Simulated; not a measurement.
# C₂H₇BFNSi, SMILES C[Si]1(N)BC1F: a single point in a Gaussian basis

With the Python package of the program (0.2.0).

The cells in order, each with its output:

**Cell 1**
```python
from pathlib import Path

import dft as az
```

**Cell 2**
```python
BASIS_SET = "6-31G*"
METHOD = "MP2"
```

**Cell 3**
```python
geometry_ang = [
    ("C", (-0.5892, -1.6054, 0.5628)),
    ("Si", (0.1006, 0.1412, 0.3816)),
    ("N", (1.8499, 0.2678, 0.5192)),
    ("B", (-0.2943, 0.7767, -1.5161)),
    ("C", (-0.8042, 1.5411, -0.2419)),
    ("F", (-0.1271, 2.7581, -0.0789)),
    ("H", (-0.2821, -2.1915, -0.2946)),
    ("H", (-0.2603, -1.9994, 1.497)),
    ("H", (-1.7404, -1.4672, 0.5925)),
    ("H", (2.1359, -0.1463, 1.4819)),
    ("H", (2.2807, -0.3599, -0.1751)),
    ("H", (-0.3025, 0.6544, -2.6694)),
    ("H", (-1.9467, 1.5957, -0.044)),
]
system = az.Crystal.molecule()
for symbol, xyz in geometry_ang:
    system = system.atom(symbol, xyz)
```

**Cell 4**
```python
setup = (
    system.calculation()
    .basis(gaussian=BASIS_SET)
    .correlation(METHOD)
    .orbitals()
)
print(setup.to_yaml())
done = setup.run(threads=1, pin="off", runs_dir="c2h7bfnsi_runs")
r = done.report
```
Output:
```text
crystal:
  periodic: [false, false, false]
  atoms:
    - { symbol: C, position_ang: [-0.5892, -1.6054, 0.5628] }
    - { symbol: Si, position_ang: [0.1006, 0.1412, 0.3816] }
    - { symbol: "N", position_ang: [1.8499, 0.2678, 0.5192] }
    - { symbol: B, position_ang: [-0.2943, 0.7767, -1.5161] }
    - { symbol: C, position_ang: [-0.8042, 1.5411, -0.2419] }
    - { symbol: F, position_ang: [-0.1271, 2.7581, -0.0789] }
    - { symbol: H, position_ang: [-0.2821, -2.1915, -0.2946] }
    - { symbol: H, position_ang: [-0.2603, -1.9994, 1.497] }
    - { symbol: H, position_ang: [-1.7404, -1.4672, 0.5925] }
    - { symbol: H, position_ang: [2.1359, -0.1463, 1.4819] }
    - { symbol: H, position_ang: [2.2807, -0.3599, -0.1751] }
    - { symbol: H, position_ang: [-0.3025, 0.6544, -2.6694] }
    - { symbol: H, position_ang: [-1.9467, 1.5957, -0.044] }
basis:
  gaussian:
    orbitals: "6-31G*"
correlation:
  method: mp2
output:
  orbitals: {}
```

**Cell 5**
```python
sorted(key for key in r if key.endswith("_ev"))
```
Output:
```text
['free_energy_ev', 'reference_energy_ev']
```

**Cell 6**
```python
print("reference energy %16.6f eV" % r["reference_energy_ev"])
print("total energy     %16.6f eV" % r["free_energy_ev"])
print("occupied orbitals outside the frozen core (up, down):", r["n_occupied"], " frozen:", r["n_frozen"], " virtual:", r["n_virtual"])
```
Output:
```text
reference energy    -14888.846088 eV
total energy        -14909.374084 eV
occupied orbitals outside the frozen core (up, down): [17, 17]  frozen: 10  virtual: [81, 81]
```

**Cell 7**
```python
print("correlation energy", round(r["free_energy_ev"] - r["reference_energy_ev"], 5), "eV")
cluster = r["correlation"].get("coupled_cluster")
if cluster:
    print("cycles", cluster["cycles"], " T1 diagnostic", round(cluster["t1_diagnostic"], 4), " largest double", round(cluster["largest_double"], 4))
```
Output:
```text
correlation energy -20.528 eV
```

**Cell 8**
```python
lines = Path(r["orbitals_path"]).read_text().splitlines()
field_of = lambda key: [line.split("=")[1].strip() for line in lines if line.startswith(key)]
orbitals = [(27.211386 * float(e), s, float(n)) for e, s, n in zip(field_of("Ene="), field_of("Spin="), field_of("Occup="))]
homo = max(e for e, _, n in orbitals if n > 0.5)
lumo = min(e for e, _, n in orbitals if n < 0.5)
print(f"HOMO {homo:.3f} eV, LUMO {lumo:.3f} eV, gap {lumo - homo:.3f} eV")
```
Output:
```text
HOMO -7.546 eV, LUMO 2.174 eV, gap 9.721 eV
```

Notes:
- Total energies depend on the basis set; only differences at equal settings carry meaning.
- The geometry is a force-field or estimated start, not a minimum of this method, and the basis set is short of its limit.
- Levels such as HOMO and LUMO are orbital energies: in Hartree-Fock the gap is too wide and the LUMO hangs on the basis.
- Inner cores stay frozen, so this is valence correlation.
- Run time: 3 s on 1 thread of Arm Neoverse V1, on a shared host, peak memory 0.25 GiB.
